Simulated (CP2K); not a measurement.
**InNH2F2 (SMILES [NH2][In]([F])[F]) at 3 levels**

Aim: a comparison of 3 runs (BLYP-D3(BJ)/DZVP-MOLOPT-SR-GTH, PBE/DZVP-MOLOPT-SR-GTH, revPBE-D3(BJ)/TZV2P-MOLOPT-PBE-GTH) of InNH2F2. 

The results are computed with CP2K 2026.2.

**1. The molecule**

InNH2F2: 6 atoms, total charge 0, spin state singlet. SMILES: `[NH2][In]([F])[F]`. The shape is that of a PBE0-D4/def2-TZVP optimisation.

Bond lengths: N1–In2 1.998 Å, In2–F3 1.935 Å, In2–F4 1.935 Å, N1–H5 1.011 Å, N1–H6 1.011 Å. Angles: N1–In2–F3 124.1°, N1–In2–F4 124.1°, F3–In2–F4 111.4°, In2–N1–H5 114.2°, In2–N1–H6 114.2°, H5–N1–H6 109.1°.

**2. The energy at BLYP-D3(BJ)/DZVP-MOLOPT-SR-GTH (core potential) (run 1)**

The input, molecule.xyz:

```xyz
6

N     -0.259900     1.155100    -0.280600
In     0.271400    -0.745700     0.029100
F      1.862900    -1.284900     0.989000
F     -0.617400    -2.265700    -0.773500
H      0.031700     1.791300     0.449400
H     -1.246600     1.285900    -0.459500
```

The input, gas.inp:

```
&global
    project gas
    run_type ENERGY
    print_level MEDIUM
&end

&force_eval
    method QS
    &dft
        basis_set_file_name BASIS_MOLOPT
        potential_file_name GTH_POTENTIALS
        charge 0
        multiplicity 1
        &qs
            method GPW
            eps_default 1.0E-10
        &end
        &mgrid
            cutoff 400
            rel_cutoff 50
            ngrids 4
        &end
        &poisson
            periodic NONE
            poisson_solver WAVELET
        &end
        &scf
            scf_guess ATOMIC
            eps_scf 1.0E-06
            max_scf 30
            &ot ON
                minimizer DIIS
                preconditioner FULL_SINGLE_INVERSE
            &end
            &outer_scf
                eps_scf 1.0E-06
                max_scf 5
            &end
        &end
        &xc
            &xc_functional BLYP
            &end
            &vdw_potential
                potential_type PAIR_POTENTIAL
                &pair_potential
                    type DFTD3(BJ)
                    parameter_file_name dftd3.dat
                    reference_functional BLYP
                    r_cutoff 15
                &end
            &end
        &end
        &print
            &moments
                periodic F
                reference COM
                max_moment 1
            &end
            &mo_cubes
                nlumo 5
                nhomo -1
                write_cube F
            &end
            &hirshfeld OFF
            &end
        &end
    &end
    &subsys
        &cell
            abc [angstrom] 14.1 14.1 14.1
            periodic NONE
        &end
        &topology
            coord_file_name molecule.xyz
            coord_file_format XYZ
            &center_coordinates
            &end
        &end
        &kind N
            basis_set DZVP-MOLOPT-SR-GTH-q5
            potential GTH-BLYP-q5
        &end
        &kind In
            basis_set DZVP-MOLOPT-SR-GTH-q13
            potential GTH-BLYP-q13
        &end
        &kind F
            basis_set DZVP-MOLOPT-SR-GTH-q7
            potential GTH-BLYP-q7
        &end
        &kind H
            basis_set DZVP-MOLOPT-SR-GTH-q1
            potential GTH-BLYP-q1
        &end
    &end
&end
```

On the command line:

```
$ OMP_NUM_THREADS=1 cp2k.psmp -i gas.inp > gas.out 2>&1
```

Output:

```text
CP2K| version string:                                       CP2K version 2026.2
[...]
 GLOBAL| Method name                                                        CP2K
[...]
 GLOBAL| Run type                                                         ENERGY
[...]
 DFT| Spin restricted Kohn-Sham (RKS) calculation                            RKS
 DFT| Multiplicity                                                             1
[...]
 DFT| Charge                                                                   0
[...]
 FUNCTIONAL| BECKE88:
 FUNCTIONAL| LYP:
[...]
 QS| Method:                                                                 GPW
[...]
 QS| Density cutoff [a.u.]:                                                200.0
[...]
 QS| Relative density cutoff [a.u.]:                                        25.0
[...]
                             - Atoms:                                          6
[...]
                             - Spherical basis functions:                     74
[...]
 Number of electrons:                                                         34
[...]
     1 OT DIIS     0.80E-01    4.8     0.17541209      -113.0465954013 -1.13E+02
[...]
  *** SCF run converged in     4 steps ***
[...]
  Overlap energy of the core charge distribution:               0.00000019460766
  Self energy of the core charge distribution:               -246.98350280539100
  Core Hamiltonian energy:                                     73.07198694822898
  Hartree energy:                                              78.13183426355573
  Exchange-correlation energy:                                -19.96896846995577
  Dispersion energy:                                           -0.00648557594289
  Total energy:                                              -115.75513544489729
[...]
 ENERGY| Total FORCE_EVAL ( QS ) energy [hartree]           -115.755135444897292
[...]
```

Run time: 2.4 min. Hardware: 1 thread of Arm Neoverse V2, shared host; peak memory 1.9 GiB.

**3. The energy at PBE/DZVP-MOLOPT-SR-GTH (core potential) (run 2)**

The input, job.inp:

```
&global
   project job
   run_type ENERGY
   print_level MEDIUM
&end global
&force_eval
   method QS
   &dft
      basis_set_file_name BASIS_MOLOPT
      potential_file_name GTH_POTENTIALS
      # Quickstep
      &qs
         method GPW
         eps_default 1.0E-10
      &end qs
      &mgrid
         cutoff 400
         rel_cutoff 50
         ngrids 4
      &end mgrid
      &poisson
         periodic NONE
         poisson_solver WAVELET
      &end poisson
      &scf
         scf_guess ATOMIC
         eps_scf 1.0E-06
         max_scf 100
         added_mos 10
         &diagonalization
            algorithm STANDARD
         &end diagonalization
         &mixing
            method BROYDEN_MIXING
            alpha 0.3
            nbuffer 4
         &end mixing
      &end scf
      &xc
         &xc_functional PBE
         &end xc_functional
      &end xc
      # extra output
      &print
         &moments
            periodic F
            reference COM
            max_moment 1
         &end moments
         &mo ON
            energies T
            occupation_numbers T
            ndigits 6
            &each
               qs_scf 0
            &end each
            add_last NUMERIC
         &end mo
         &hirshfeld OFF
         &end hirshfeld
      &end print
   &end dft
   # structure
   &subsys
      # box in angstrom
      &cell
         abc 14.1 14.1 14.1
         periodic NONE
      &end cell
      &coord
         SCALED T
         N    0.45971277   0.59874468   0.47245745
         In   0.49739362   0.46393617   0.49442199
         F    0.61026596   0.42569504   0.56250000
         F    0.43435816   0.35613475   0.43750000
         H    0.48039362   0.64386525   0.52423050
         H    0.38973404   0.60802128   0.45976950
      &end coord
      &kind N
         basis_set DZVP-MOLOPT-SR-GTH-q5
         potential GTH-PBE-q5
      &end kind
      &kind In
         basis_set DZVP-MOLOPT-SR-GTH-q13
         potential GTH-PBE-q13
      &end kind
      &kind F
         basis_set DZVP-MOLOPT-SR-GTH-q7
         potential GTH-PBE-q7
      &end kind
      &kind H
         basis_set DZVP-MOLOPT-SR-GTH-q1
         potential GTH-PBE-q1
      &end kind
   &end subsys
&end force_eval
```

On the command line:

```
$ OMP_NUM_THREADS=1 cp2k.psmp -i job.inp > job.out 2>&1
```

Output:

```text
CP2K| version string:                                       CP2K version 2026.2
[...]
 GLOBAL| Method name                                                        CP2K
[...]
 GLOBAL| Run type                                                         ENERGY
[...]
 DFT| Spin restricted Kohn-Sham (RKS) calculation                            RKS
 DFT| Multiplicity                                                             1
[...]
 DFT| Charge                                                                   0
[...]
 FUNCTIONAL| PBE:
 QS| Method:                                                                 GPW
[...]
 QS| Density cutoff [a.u.]:                                                200.0
[...]
 QS| Relative density cutoff [a.u.]:                                        25.0
[...]
                             - Atoms:                                          6
[...]
                             - Spherical basis functions:                     74
[...]
 Number of electrons:                                                         34
[...]
     1 NoMix/Diag. 0.30E+00    5.0     1.61746007      -115.5582406245 -1.16E+02
[...]
    24 Broy./Diag. 0.30E+00    5.0     0.00000052      -115.9462317834 -4.93E-07
  *** SCF run converged in    24 steps ***
[...]
  Overlap energy of the core charge distribution:               0.00000020772194
  Self energy of the core charge distribution:               -246.24741297538984
  Core Hamiltonian energy:                                     72.85655903221217
  Hartree energy:                                              77.47949593768104
  Exchange-correlation energy:                                -20.03487398561658
  Total energy:                                              -115.94623178339126
[...]
 ENERGY| Total FORCE_EVAL ( QS ) energy [hartree]           -115.946231783391255
[...]
```

It took 2 min on 1 thread of Arm Neoverse V2, shared host; peak memory 3 GiB.

**4. The energy at revPBE-D3(BJ)/TZV2P-MOLOPT-PBE-GTH (core potential) (run 3)**

The input, molecule.inp:

```
&GLOBAL
  PROJECT molecule
  RUN_TYPE ENERGY
  PRINT_LEVEL MEDIUM
&END GLOBAL
&FORCE_EVAL
  METHOD QUICKSTEP
  &DFT
    BASIS_SET_FILE_NAME BASIS_MOLOPT_UZH
    POTENTIAL_FILE_NAME POTENTIAL_UZH
    CHARGE 0
    MULTIPLICITY 1
    &QS
      METHOD GPW
      EPS_DEFAULT 1.0E-10
    &END QS
    &MGRID
      CUTOFF 400
      REL_CUTOFF 50
      NGRIDS 4
    &END MGRID
    &POISSON
      PERIODIC NONE
      POISSON_SOLVER WAVELET
    &END POISSON
    &SCF
      SCF_GUESS ATOMIC
      EPS_SCF 1.0E-06
      MAX_SCF 80
      ADDED_MOS 3
      &DIAGONALIZATION
        ALGORITHM STANDARD
      &END DIAGONALIZATION
      &MIXING
        METHOD PULAY_MIXING
        ALPHA 0.2
        NBUFFER 8
      &END MIXING
    &END SCF
    &XC
      &XC_FUNCTIONAL
        &PBE
          PARAMETRIZATION REVPBE
        &END PBE
      &END XC_FUNCTIONAL
      &VDW_POTENTIAL
        POTENTIAL_TYPE PAIR_POTENTIAL
        &PAIR_POTENTIAL
          TYPE DFTD3(BJ)
          PARAMETER_FILE_NAME dftd3.dat
          REFERENCE_FUNCTIONAL revPBE
          R_CUTOFF 15
        &END PAIR_POTENTIAL
      &END VDW_POTENTIAL
    &END XC
    &PRINT
      &MOMENTS
        PERIODIC F
        REFERENCE COM
        MAX_MOMENT 1
      &END MOMENTS
      &MO ON
        ENERGIES T
        OCCUPATION_NUMBERS T
        NDIGITS 6
        &EACH
          QS_SCF 0
        &END EACH
        ADD_LAST NUMERIC
      &END MO
      &HIRSHFELD OFF
      &END HIRSHFELD
    &END PRINT
  &END DFT
  &SUBSYS
    &CELL
      ABC [angstrom] 14.1 14.1 14.1
      PERIODIC NONE
    &END CELL
    &COORD
      N     -0.259900     1.155100    -0.280600
      In     0.271400    -0.745700     0.029100
      F      1.862900    -1.284900     0.989000
      F     -0.617400    -2.265700    -0.773500
      H      0.031700     1.791300     0.449400
      H     -1.246600     1.285900    -0.459500
    &END COORD
    &TOPOLOGY
      &CENTER_COORDINATES
      &END CENTER_COORDINATES
    &END TOPOLOGY
    &KIND N
      BASIS_SET TZV2P-MOLOPT-PBE-GTH-q5
      POTENTIAL GTH-PBE-q5
    &END KIND
    &KIND In
      BASIS_SET TZV2P-MOLOPT-PBE-GTH-q13
      POTENTIAL GTH-PBE-q13
    &END KIND
    &KIND F
      BASIS_SET TZV2P-MOLOPT-PBE-GTH-q7
      POTENTIAL GTH-PBE-q7
    &END KIND
    &KIND H
      BASIS_SET TZV2P-MOLOPT-PBE-GTH-q1
      POTENTIAL GTH-PBE-q1
    &END KIND
  &END SUBSYS
&END FORCE_EVAL
```

On the command line:

```
$ OMP_NUM_THREADS=1 cp2k.psmp -i molecule.inp > molecule.out 2>&1
```

Output:

```text
CP2K| version string:                                       CP2K version 2026.2
[...]
 GLOBAL| Method name                                                        CP2K
[...]
 GLOBAL| Run type                                                         ENERGY
[...]
 DFT| Spin restricted Kohn-Sham (RKS) calculation                            RKS
 DFT| Multiplicity                                                             1
[...]
 DFT| Charge                                                                   0
[...]
 FUNCTIONAL| PBE:
[...]
 QS| Method:                                                                 GPW
[...]
 QS| Density cutoff [a.u.]:                                                200.0
[...]
 QS| Relative density cutoff [a.u.]:                                        25.0
[...]
                             - Atoms:                                          6
[...]
                             - Spherical basis functions:                    156
[...]
 Number of electrons:                                                         34
[...]
     1 NoMix/Diag. 0.20E+00    5.3     1.71031549      -115.7452815582 -1.16E+02
[...]
  *** SCF run converged in    23 steps ***
[...]
  Overlap energy of the core charge distribution:               0.00000021421020
  Self energy of the core charge distribution:               -246.32893600658215
  Core Hamiltonian energy:                                     72.96562048568147
  Hartree energy:                                              77.47315200451999
  Exchange-correlation energy:                                -20.15252182575068
  Dispersion energy:                                           -0.00679591644408
  Total energy:                                              -116.04948104436525
[...]
 ENERGY| Total FORCE_EVAL ( QS ) energy [hartree]           -116.049481044365251
[...]
```

It took 2 min on 1 thread of Arm Neoverse V2, shared host; peak memory 3.5 GiB.

**5. All runs side by side**

| run | level | core potential | iteration cap | energy (Eh) | dipole moment (D) | HOMO energy (eV) | LUMO energy (eV) | wall time |
| --- | --- | --- | --- | --- | --- | --- | --- | --- |
| 1 | BLYP-D3(BJ)/DZVP-MOLOPT-SR-GTH (core potential) | GTH-BLYP | 30 | -115.755135 | 3.81 | -6.97 | -3.20 | 2.4 min |
| 2 | PBE/DZVP-MOLOPT-SR-GTH (core potential) | GTH-PBE | 100 | -115.946232 | 3.79 | -7.09 | -3.24 | 2 min |
| 3 | revPBE-D3(BJ)/TZV2P-MOLOPT-PBE-GTH (core potential) | GTH-PBE | 80 | -116.049481 | 3.71 | -6.96 | -3.09 | 2 min |

**6. Results**

```
                quantity          value
     run 3: total energy  -116.04948 Eh
    run 3: dipole moment         3.71 D
      run 3: HOMO energy       -6.96 eV
      run 3: LUMO energy       -3.09 eV
    run 3: HOMO–LUMO gap        3.87 eV
run 3: dispersion energy  -17.84 kJ/mol
```

The dipole moment (its size) runs from 3.71 D (revPBE-D3(BJ)/TZV2P-MOLOPT-PBE-GTH) to 3.81 D (BLYP-D3(BJ)/DZVP-MOLOPT-SR-GTH). The two ends differ in method and basis. The HOMO–LUMO gap runs from 3.77 eV (BLYP-D3(BJ)/DZVP-MOLOPT-SR-GTH) to 3.87 eV (revPBE-D3(BJ)/TZV2P-MOLOPT-PBE-GTH). Totals of different functionals can't be ranked against each other. All runs together took 6.4 min, the longest 2.4 min.
